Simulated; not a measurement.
# InNi2SbO6: one candidate structure, part 2 of 2

Where does InNi2SbO6 go from the start given, K2NaScF6 type (Fm-3m, No. 225)?

DFT PBE, scalar-relativistic, plane waves, PAW. The steps go on from the part before.

**4. Full relaxation**

The input, input.yaml:

```yaml
crystal:
  lattice:
    - [0.0, 4.0368413197, 4.0368413197]
    - [4.0368413197, 0.0, 4.0368413197]
    - [4.0368413197, 4.0368413197, 0.0]
  atoms:
    - { symbol: In, position: [0.5, 0.5, 0.5] }
    - { symbol: Ni, position: [0.25, 0.25, 0.25], spin: 1.56 }
    - { symbol: Ni, position: [0.75, 0.75, 0.75], spin: 1.56 }
    - { symbol: Sb, position: [0.0, 0.0, 0.0] }
    - { symbol: O, position: [0.7580735385, 0.2419264615, 0.2419264615], spin: 0.21 }
    - { symbol: O, position: [0.2419264615, 0.7580735385, 0.2419264615], spin: 0.21 }
    - { symbol: O, position: [0.2419264615, 0.7580735385, 0.7580735385], spin: 0.21 }
    - { symbol: O, position: [0.7580735385, 0.2419264615, 0.7580735385], spin: 0.21 }
    - { symbol: O, position: [0.2419264615, 0.2419264615, 0.7580735385], spin: 0.21 }
    - { symbol: O, position: [0.7580735385, 0.7580735385, 0.2419264615], spin: 0.21 }
basis:
  ecutwfc: 420
kpoints:
  mp_grid: { grid: [8, 8, 8] }
hamiltonian:
  xc: pbe
scf:
  occupations: { method: gaussian, width: 0.1 }
output:
  forces: true
  stress: true
  eigenvalues: true
  populations: true
  write_density: true
  write_potential: true
  elf: true
  volumetric_format: npy
magnetization:
  spin_polarized: true
relax:
  adjacent_minimum: "off"
  f_tol: 0.01
  max_steps: 80
  cell: { stress_tol: 0.05 }
```

Command:

```bash
> dft run input.yaml --threads 1 --pin off --max-ram 2560MiB --backend cpu --events-out ev --progress --plain --runs-dir out
```

Log:

```text
Warning: RAYON_NUM_THREADS=1 ignored (pool sized by the plan → 1); use --threads N
Engine: dft, aarch64-unknown-linux-gnu
Pseudopotentials: kind: paw
Pseudopotential: In, paw, valence charge 13, recommended cutoff 420 eV (normal), In.paw
Pseudopotential: Ni, paw, valence charge 18, recommended cutoff 420 eV (normal), Ni.paw
Pseudopotential: Sb, paw, valence charge 15, recommended cutoff 420 eV (normal), Sb.paw
Pseudopotential: O, paw, valence charge 6, recommended cutoff 420 eV (normal), O.paw
Functional definition: PBE
  parameter kappa = 0.804
  parameter beta = 0.06672455060314922
  exchange = pbe_x(kappa = kappa, mu = beta*pi^2/3)
  correlation = pbe_c(beta = beta)
Crystal: 10 atoms, lattice volume = 131.569 Å³
Basis set: ecut = 420 eV, 2637 PW (Γ), exchange–correlation on 80×80×80 points (8 copies of the dense FFT grid, shifted against one another)
Bands: 63, of which v1, the nominal top of the filled ones, is band 50 counted from 1 (49 counted from 0)
Symmetry: 48 space group operations
Space group: Fm-3m (ITA 225), of the structure as read, at distance tolerance 5.1e-5 Å
Magnetic group: BNS 225.116 (UNI 1618), of the structure as read, at distance tolerance 5.1e-5 Å
k-points: 29 of 512
Non-local potential: In, projectors of the file, l = 0: 2, l = 1: 2, l = 2: 2, l = 3: 2
Non-local potential: Ni, projectors of the file, l = 0: 3, l = 1: 2, l = 2: 3, l = 3: 1
Non-local potential: Sb, projectors of the file, l = 0: 2, l = 1: 2, l = 2: 2, l = 3: 2
Non-local potential: O, projectors of the file, l = 0: 2, l = 1: 2, l = 2: 1
PAW form: soft (Blöchl's): semilocal exchange-correlation on the pseudo side does not see the compensation charge
PAW one-centre angular grid: In, 590 points (default); XC on 64 Gauss nodes
PAW one-centre angular grid: Ni, 590 points (default); XC on 64 Gauss nodes
PAW one-centre angular grid: Sb, 590 points (default); XC on 64 Gauss nodes
PAW one-centre angular grid: O, 110 points (default); XC on 64 Gauss nodes
Initial density: superposition of atomic densities (chi_scale 0.1, normalization cell, long waves kept (reshape's long-wave potential 0.05 eV rms))
Starting moments: Σ|m| = 4.38 μB on 8 of 10 sites
Initial wavefunctions: pseudopotential atomic-orbital guess
Functional: x = pbe(κ = 0.804, μ = 0.2195149727645171), c = pbe(β = 0.06672455060314922)
SCF iter   1: F=—  HF=-27151.061046 eV  |F-HF|=—  |Δ(HF+E_count)|=         —  Δρ=1.95e-1 (↑7.77e-2 ↓1.95e-1)  dr2=8.04e1  dr2_m=4.47e0  M=2.908 μB ∫|m|=2.955 μB  β_m=0.30  ethr=3.10e-3  ⟨swp⟩=5.6  Hψ=14185  notcnv=0  defer=16
Mixer restart at iter 1: flushing history
preconditioner: auto → Kerker (q_TF=auto, 2.606 Å⁻¹)  [metal: Δε(μ)=0.011 eV  Ē_g=14.453 eV  σ=0.100 eV  W_gap=0.06  n_scr=50 (ndim 8)  ℏωp=29.7 eV  f_vac=0.000  D(μ)=13.44/eV (n_scr^D=168)]
spin=Collinear: Kerker preconditioning applied to the charge; magnetization (m = ρ↑ − ρ↓) channel mixes plain (no charge-response kernel on spin).
SCF iter   2: F=—  HF=-27148.616680 eV  |F-HF|=—  |Δ(HF+E_count)|=    2.44e0  Δρ=3.65e-2 (↑2.80e-2 ↓3.65e-2)  dr2=6.78e0  dr2_m=1.89e-1  M=4.046 μB ∫|m|=4.131 μB  β_m=0.33  ethr=3.10e-3  ⟨swp⟩=3.0  Hψ=8668  notcnv=0  defer=368
SCF iter   3: F=—  HF=-27150.844318 eV  |F-HF|=—  |Δ(HF+E_count)|=    2.23e0  Δρ=2.21e-2 (↑2.21e-2 ↓2.16e-2)  dr2=3.12e0  dr2_m=5.23e-2  M=4.004 μB ∫|m|=4.152 μB  β_m=0.52  ethr=3.10e-3  ⟨swp⟩=2.2  Hψ=4566  notcnv=0  defer=342
SCF iter   4: F=—  HF=-27153.883330 eV  |F-HF|=—  |Δ(HF+E_count)|=    3.04e0  Δρ=3.16e-2 (↑7.93e-3 ↓3.16e-2)  dr2=1.13e0  dr2_m=2.39e-1  M=4.000 μB ∫|m|=4.254 μB  β_m=0.76  ethr=3.10e-3  ⟨swp⟩=2.3  Hψ=5615  notcnv=0  defer=348
SCF iter   5: F=—  HF=-27154.464501 eV  |F-HF|=—  |Δ(HF+E_count)|=   5.81e-1  Δρ=2.24e-2 (↑5.31e-3 ↓2.24e-2)  dr2=7.29e-1  dr2_m=1.30e-1  M=4.000 μB ∫|m|=4.202 μB  β_m=0.88  ethr=1.13e-3  ⟨swp⟩=2.1  Hψ=5081  notcnv=0  defer=349
SCF iter   6: F=—  HF=-27154.631395 eV  |F-HF|=—  |Δ(HF+E_count)|=   1.67e-1  Δρ=2.85e-3 (↑2.85e-3 ↓2.30e-3)  dr2=4.18e-2  dr2_m=2.94e-3  M=4.000 μB ∫|m|=4.139 μB  β_m=0.94  ethr=7.29e-4  ⟨swp⟩=2.6  Hψ=5597  notcnv=0  defer=349
SCF iter   7: F=—  HF=-27154.629635 eV  |F-HF|=—  |Δ(HF+E_count)|=         —  Δρ=1.45e-3 (↑8.99e-4 ↓1.45e-3)  dr2=1.08e-2  dr2_m=1.67e-4  M=4.000 μB ∫|m|=4.160 μB  β_m=0.94  ethr=4.18e-5  ⟨swp⟩=1.3  Hψ=4445  notcnv=0  defer=342
Mixer restart at iter 7: flushing history
SCF iter   8: F=—  HF=-27154.629511 eV  |F-HF|=—  |Δ(HF+E_count)|=   1.24e-4  Δρ=3.36e-3 (↑1.11e-3 ↓3.36e-3)  dr2=1.38e-2  dr2_m=1.97e-3  M=4.000 μB ∫|m|=4.161 μB  β_m=0.41  ethr=1.08e-5  ⟨swp⟩=2.0  Hψ=6469  notcnv=0  defer=342
SCF iter   9: F=—  HF=-27154.628442 eV  |F-HF|=—  |Δ(HF+E_count)|=   1.07e-3  Δρ=1.46e-3 (↑4.30e-4 ↓1.46e-3)  dr2=2.66e-3  dr2_m=5.40e-4  M=4.000 μB ∫|m|=4.162 μB  β_m=0.85  ethr=1.08e-5  ⟨swp⟩=2.0  Hψ=4387  notcnv=0  defer=342
SCF iter  10: F=—  HF=-27154.629551 eV  |F-HF|=—  |Δ(HF+E_count)|=   1.11e-3  Δρ=1.68e-3 (↑3.91e-4 ↓1.68e-3)  dr2=3.87e-3  dr2_m=6.01e-4  M=4.000 μB ∫|m|=4.165 μB  β_m=0.92  ethr=2.66e-6  ⟨swp⟩=2.3  Hψ=5006  notcnv=0  defer=342
SCF iter  11: F=—  HF=-27154.629252 eV  |F-HF|=—  |Δ(HF+E_count)|=   2.99e-4  Δρ=3.52e-4 (↑7.85e-5 ↓3.52e-4)  dr2=1.27e-4  dr2_m=3.19e-5  M=4.000 μB ∫|m|=4.166 μB  β_m=0.96  ethr=2.66e-6  ⟨swp⟩=2.0  Hψ=4719  notcnv=0  defer=342
SCF iter  12: F=—  HF=-27154.629281 eV  |F-HF|=—  |Δ(HF+E_count)|=   2.99e-5  Δρ=8.30e-5 (↑3.24e-5 ↓8.30e-5)  dr2=1.32e-5  dr2_m=1.26e-6  M=4.000 μB ∫|m|=4.166 μB  β_m=0.98  ethr=1.27e-7  ⟨swp⟩=2.1  Hψ=5235  notcnv=0  defer=342
SCF iter  13: F=—  HF=-27154.629372 eV  |F-HF|=—  |Δ(HF+E_count)|=   9.07e-5  Δρ=1.09e-5 (↑1.09e-5 ↓9.22e-6)  dr2=7.74e-7  dr2_m=7.63e-9  M=4.000 μB ∫|m|=4.166 μB  β_m=0.99  ethr=1.32e-8  ⟨swp⟩=2.0  Hψ=5502  notcnv=0  defer=342
SCF iter  14: F=—  HF=-27154.629372 eV  |F-HF|=—  |Δ(HF+E_count)|=   2.34e-8  Δρ=8.37e-6 (↑2.93e-6 ↓8.37e-6)  dr2=9.32e-8  dr2_m=2.76e-8  M=4.000 μB ∫|m|=4.166 μB  β_m=1.00  ethr=7.74e-10  ⟨swp⟩=2.3  Hψ=5929  notcnv=0  defer=342
SCF iter  15: F=—  HF=-27154.629372 eV  |F-HF|=—  |Δ(HF+E_count)|=   5.18e-8  Δρ=1.87e-6 (↑1.33e-6 ↓1.87e-6)  dr2=7.15e-9  dr2_m=7.24e-10  M=4.000 μB ∫|m|=4.166 μB  β_m=0.94  ethr=9.32e-11  ⟨swp⟩=2.0  Hψ=5415  notcnv=0  defer=342
SCF iter  16: F=-27154.629372 eV  HF=-27154.629372 eV  |F-HF|=3.78e-10  |Δ(HF+E_count)|=   2.26e-9  Δρ=3.35e-7 (↑3.03e-7 ↓3.35e-7)  dr2=4.79e-10  dr2_m=1.17e-11  M=4.000 μB ∫|m|=4.166 μB  ethr=7.15e-12  ⟨swp⟩=12.2  Hψ=25543  notcnv=0
SCF 1 converged in 16 iterations: F = -27154.629372 eV  dr2 = 4.79e-10
relax step   1: F+E_penalty+E_count = -27154.62937217 eV  Δ(F+E_penalty+E_count) = +0.000e0 eV  max|allowed force component| = 7.248e-3 eV/Å  Δτ_max = 0.0000 Å  P = +0.168 GPa  Ω = 131.569 Å³  (16 SCF iters, dr2 threshold 1.00e-7 eV, accepted)
[... 17 lines left out ...]
relax step   2: F+E_penalty+E_count = -27154.62888757 eV  Δ(F+E_penalty+E_count) = +4.846e-4 eV  max|allowed force component| = 1.762e-3 eV/Å  Δτ_max = 0.0000 Å  P = -0.000 GPa  Ω = 131.718 Å³  energy of the carried Pulay correction = -5.626e-4 eV  (9 SCF iters, dr2 threshold 7.08e-8 eV, accepted)
[... 14 lines left out ...]
relax step   3: F+E_penalty+E_count = -27154.62960293 eV  Δ(F+E_penalty+E_count) = -7.154e-4 eV  max|allowed force component| = 1.710e-3 eV/Å  Δτ_max = 0.0000 Å  P = +0.007 GPa  Ω = 131.718 Å³  stress off target by 6.66e-3 GPa  SCF on the basis re-selected at this cell (its energy is not comparable with the rows above)  (9 SCF iters)
basis re-selected at this cell: Δ(F+E_penalty+E_count) = -7.154e-4 eV, ΔP = +0.007 GPa vs the last step (what re-selecting the basis moved, of the pressure what is left beyond the Pulay correction that the steps carried, after the strain that the cell walked since its last selection, with what the two solves' SCF thresholds leave and, on support functions, any second-order correction that the steps lacked; it is no measure of the basis error at this ecutwfc). This SCF's stress stands 6.66e-3 GPa from its target on what of the cell is left free (relax.cell.stress_tol is 5.00e-2 GPa) and its largest allowed force component is 1.71e-3 eV/Å (relax.f_tol is 1.00e-2 eV/Å): within both
SCF converged after 9 iterations
Magnetization: 4.0000 μB (52.0000 up, 48.0000 down)
Absolute magnetization: 4.1664 μB (∫|ρ↑−ρ↓|, with the PAW one-centre terms)
Spin contamination: 0.0086 ħ² per cell (⟨S²⟩ above its minimum at these occupations)
Per-site moments (μB) at R_I (Å): [(-0.0009980636709841565, 0.859806709709685), (1.4133333320561854, 1.178221002576068), (1.4133333320561858, 1.1782210025760678), (-0.004115872339317232, 0.8060152194320723), (0.1876379240044718, 0.8060152194320723), (0.18763792400447146, 0.8060152194320723), (0.18763792400447163, 0.8060152194320729), (0.18763792400447138, 0.8060152194320729), (0.18763792400447143, 0.8060152194320723), (0.1876379240044716, 0.8060152194320729)]
Free energy (F): -27154.629603 eV
Harris-Foulkes:  -27154.629603 eV  (|F-HF|=7.28e-12)
Internal energy: -27154.577589 eV  (E = F + TS)
E sigma→0 (E₀):  -27154.603596 eV
Entropy (-TS):   -0.052014 eV (-5.201 meV/atom)
Fermi energy:    7.958755 eV
--- Per-component energies (eV) ---
  E_band       = -1110.087367
  E_kinetic    = 2053.076957
  E_local      = -13340.943306  (includes V_loc(G=0)·N_el)
  E_nonlocal   = 2342.605417
  E_hartree    = 5464.798682
  E_xc         = -948.208773
  E_vxc        = -956.022378  (∫ρ·V_xc dr)
  E_paw        = -12982.604674  (= ΣΔE_a)
  E_vpaw       = -2138.417079  (= ΣTr[D̂ρ^β])
  E_aug_tail   = 0.015740  (compensation charges beyond the density's cutoff)
  E_ewald      = -9743.317632
  E_smearing   = -0.052014  (= −TS)
  E_closure    = -0.000000  (closes the sum)
  Σ components = -27154.629603   (vs F -27154.629603, Δ=0.00e0)
--- Forces (eV/Å), atoms counted from 1 ---
  atom   1  In     0.00000000    -0.00000000    -0.00000000
  atom   2  Ni     0.00000000     0.00000000     0.00000000
  atom   3  Ni    -0.00000000    -0.00000000    -0.00000000
  atom   4  Sb    -0.00000000     0.00000000     0.00000000
  atom   5  O      0.00170994    -0.00000000     0.00000000
  atom   6  O      0.00000000     0.00170994    -0.00000000
  atom   7  O     -0.00170994     0.00000000    -0.00000000
  atom   8  O     -0.00000000    -0.00170994     0.00000000
  atom   9  O      0.00000000    -0.00000000     0.00170994
  atom  10  O     -0.00000000    -0.00000000    -0.00170994
  max |Σ_I F_I| component: 1.95e-18 eV/Å
--- Stress (GPa, compression-positive) ---
        0.006662      -0.000000      -0.000000
       -0.000000       0.006662      -0.000000
       -0.000000      -0.000000       0.006662
  P = ⅓ Tr σ = 0.0067 GPa (0.067 kbar)
--- Band table (eV; the first three rows and the last of 58) ---
  k-point 0 ↑: bands = ["-95.7010", "-95.7010", "-56.1092", "-56.1092", "-56.1092", "-56.1091", "-56.1091", "-56.1091", "-20.6033", "-20.6033", "-20.3221", "-20.3221", "-20.3221", "-11.0466", "-9.3511", "-9.3511", "-9.3511", "-8.8165", "-8.8165", "-4.3568", "-4.3568", "-4.3568", "-3.9423", "-3.9423", "-1.5413", "2.4160", "2.4160", "2.4160", "4.4426", "4.4426", "4.4426", "5.8998", "5.8998", "5.8998", "5.9241", "5.9241", "5.9241", "6.3196", "6.3196", "6.4020", "6.4020", "6.4020", "6.4946", "6.4946", "6.4971", "6.4971", "6.4971", "7.0058", "7.0058", "7.4881", "7.4881", "7.4881", "8.3986", "9.8900", "10.1448", "15.7403", "15.7403", "15.7403", "16.7356", "16.7356", "16.7356", "17.8415", "18.0670"]
[... 3 lines left out ...]
--- Relaxed structure (2 steps of the walk, 2 accepted, 1 SCFs on fresh bases) ---
  F+E_penalty+E_count = -27154.62960293 eV   max|allowed force component| = 1.710e-3 eV/Å   (the final SCF, on the basis selected at the relaxed cell)
  cell:  # Å, volume = 131.7176 Å³
    - [1.0509204817847153e-34, 4.0383561918588065, 4.0383561918588065]
    - [4.0383561918588065, 1.528611609868677e-34, 4.0383561918588065]
    - [4.0383561918588065, 4.0383561918588065, 3.184607520559748e-36]
  atoms:
    - { symbol: In, position: [0.49999999999999994, 0.49999999999999994, 0.49999999999999994] }
    - { symbol: Ni, position: [0.24999999999999997, 0.24999999999999997, 0.24999999999999997] }
    - { symbol: Ni, position: [0.7499999999999999, 0.7499999999999999, 0.7499999999999999] }
    - { symbol: Sb, position: [5.245641828430743e-23, 1.0491283656864827e-23, -1.0491283656857668e-23] }
    - { symbol: O, position: [0.7580728151875942, 0.24192718481240566, 0.24192718481240566] }
    - { symbol: O, position: [0.24192718481240566, 0.7580728151875942, 0.24192718481240566] }
    - { symbol: O, position: [0.24192718481240572, 0.7580728151875942, 0.7580728151875942] }
    - { symbol: O, position: [0.7580728151875942, 0.24192718481240572, 0.7580728151875942] }
    - { symbol: O, position: [0.2419271848124057, 0.2419271848124057, 0.7580728151875942] }
    - { symbol: O, position: [0.7580728151875942, 0.7580728151875942, 0.24192718481240572] }
--- Löwdin populations: 10 sites ---
  site symbol       q [e]    m [muB]
     0     In     11.9823    -0.0288
     1     Ni     16.9334     1.3920
     2     Ni     16.9334     1.3920
     3     Sb     12.7484    -0.0281
     4      O      6.8157     0.2177
     5      O      6.8157     0.2177
     6      O      6.8157     0.2177
     7      O      6.8157     0.2177
     8      O      6.8157     0.2177
     9      O      6.8157     0.2177
  spilling = 0.005081 (of n_electrons = 100.000000)
```

It took 2.1 min on 1 thread of Arm Neoverse V2, shared host; peak memory 0.7 GiB.

Step by step:

```csv
step,energy from step 1 (eV/cell),largest force component (eV/Å),pressure (GPa),volume (Å³)
1,0.0000,0.0072,0.17,131.57
2,0.0005,0.0018,0.00,131.72
3,-0.0002,0.0017,0.01,131.72
```

Step 1 is the start. Step 3 repeats the geometry before it on a plane-wave basis chosen anew for that cell, so its energy need not be comparable with the rows above.

Lengths and angles in the start's conventional setting:

|  | before | after | change |
| --- | --- | --- | --- |
| a (Å) | 8.074 | 8.077 | 0.0 % |
| b (Å) | 8.074 | 8.077 | 0.0 % |
| c (Å) | 8.074 | 8.077 | 0.0 % |
| volume (Å³/atom) | 13.16 | 13.17 | +0.1 % |
| shortest distance (Å) | 1.953 | 1.954 | 0.0 % |
| space group (0.01 Å) | Fm-3m | Fm-3m | same |

Forces and stress were held to the start's 48 operations: a distortion of lower symmetry was not tested.

Per atom:

```csv
atom,moment in the atom's sphere (μB),Löwdin electrons
In1,0.00,11.98
Ni2,1.41,16.93
Ni3,1.41,16.93
Sb4,0.00,12.75
O5,0.19,6.82
O6,0.19,6.82
O7,0.19,6.82
O8,0.19,6.82
O9,0.19,6.82
O10,0.19,6.82
```

The Löwdin counts miss 0.51 of the 100 electrons, which the atomic orbitals do not span, so they are no charges.

The maps below are laid out on this run's own conventional cell (a, b, c = 8.077, 8.077, 8.077 Å).

Density in a lattice plane of the grid's cell (edges 8.08 and 8.08 Å, at 0.000 of the third edge), which holds In and Sb and O.

Ten even steps from '0' (0.03 e/Å³) to '9' (23.58 e/Å³):
```
320001100001210000110002
000000000000000000000000
000000000000000000000000
210000000000100000000001
320000000002320000000002
100000000001210000000000
000000000000000000000000
000000000000000000000000
210000110002320001100001
531001320015951002310013
210000110002320001100001
000000000000000000000000
000000000000000000000000
100000000001210000000000
320000000002320000000002
210000000000100000000001
000000000000000000000000
000000000000000000000000
320001100001210000110002
951002310013531001320015
```
Columns run along the first of these edges and rows up along the second, over one cell in 24 and 20 even steps from the bottom left corner. Atoms in the plane (fractional): In at (0.00, 0.50), In at (0.50, 1.00), Sb at (0.00, 0.00), Sb at (0.50, 0.50), O at (0.24, 0.00), O at (0.74, 0.50), O at (0.26, 0.50), O at (0.76, 1.00), O at (0.00, 0.24), O at (0.50, 0.74), O at (0.00, 0.76), O at (0.50, 0.26).

ELF in the same plane.

Ten even steps from '0' (0.00) to '9' (0.82):
```
002499997120002179999420
222258983112221138985222
875102320134443102320157
799400000489998400000499
389610001698389610001698
998400000499799400000489
443102320157875102320134
221138985222222258983112
002179999420002499997120
001288369410001496388210
002179999420002499997120
221138985222222258983112
443102320157875102320134
998400000499799400000489
389610001698389610001698
799400000489998400000499
875102320134443102320157
222258983112221138985222
002499997120002179999420
001496388210001288369410
```
Columns run along the first of these edges and rows up along the second, over one cell in 24 and 20 even steps from the bottom left corner. Atoms in the plane (fractional): In at (0.00, 0.50), In at (0.50, 1.00), Sb at (0.00, 0.00), Sb at (0.50, 0.50), O at (0.24, 0.00), O at (0.74, 0.50), O at (0.26, 0.50), O at (0.76, 1.00), O at (0.00, 0.24), O at (0.50, 0.74), O at (0.00, 0.76), O at (0.50, 0.26).

Both are smooth fields of the valence electrons: close to the nuclei they are not physical.

Spin density (up less down) in a lattice plane of the grid's cell (edges 8.08 and 8.08 Å, at 0.000 of the third edge), which holds In and Sb and O.

Values in e/Å³, 12 rows by 12 columns:
```
0.00 0.00 0.01 0.07 0.00 0.00 0.00 0.00 0.00 0.07 0.01 0.00
0.00 0.01 0.00 0.00 0.00 0.00 0.00 0.00 0.00 0.00 0.00 0.01
0.24 0.07 0.00 0.00 0.00 0.07 0.24 0.07 0.00 0.00 0.00 0.07
0.00 0.00 0.00 0.00 0.00 0.01 0.00 0.01 0.00 0.00 0.00 0.00
0.00 0.00 0.00 0.07 0.01 0.00 0.00 0.00 0.01 0.07 0.00 0.00
0.00 0.00 0.00 0.24 0.00 0.00 0.00 0.00 0.00 0.24 0.00 0.00
0.00 0.00 0.00 0.07 0.01 0.00 0.00 0.00 0.01 0.07 0.00 0.00
0.00 0.00 0.00 0.00 0.00 0.01 0.00 0.01 0.00 0.00 0.00 0.00
0.24 0.07 0.00 0.00 0.00 0.07 0.24 0.07 0.00 0.00 0.00 0.07
0.00 0.01 0.00 0.00 0.00 0.00 0.00 0.00 0.00 0.00 0.00 0.01
0.00 0.00 0.01 0.07 0.00 0.00 0.00 0.00 0.00 0.07 0.01 0.00
0.00 0.00 0.00 0.24 0.00 0.00 0.00 0.00 0.00 0.24 0.00 0.00
```
Columns run along the first of these edges and rows up along the second, over one cell in 12 and 12 even steps from the bottom left corner. Atoms in the plane (fractional): In at (0.00, 0.50), In at (0.50, 1.00), Sb at (0.00, 0.00), Sb at (0.50, 0.50), O at (0.24, 0.00), O at (0.74, 0.50), O at (0.26, 0.50), O at (0.76, 1.00), O at (0.00, 0.24), O at (0.50, 0.74), O at (0.00, 0.76), O at (0.50, 0.26).

The highest ELF values outside the cores: 0.83 in the shell around O, 0.6 Å from O.

**5. Results**

The summary covers parts 1 to 2. Changes of volume or cell count from the first structure of part 1.

Formation energies count from the elements, computed with the same settings in runs not shown here.

| quantity | value |
| --- | --- |
| cell (conventional) | a = 8.077 Å, b = 8.077 Å, c = 8.077 Å, α = 90.00°, β = 90.00°, γ = 90.00° |
| space group | Fm-3m (No. 225) |
| volume | 13.17 Å³/atom |
| gap on the mesh | none (metal) |
| formation energy from the elements | -0.302 eV/atom |
| largest moment | 1.41 μB |

In words: The space group stayed Fm-3m, and from the first guess the volume went from 10.98 to 13.17 Å³/atom. With -0.30 eV/atom it lies under the elements, which doesn't yet make it stable against other compounds of them. Spin-orbit coupling is left out for Sb.

No U or exact exchange acts on the open 3d shell; in such an oxide or halide a metallic result can be the functional's failure.
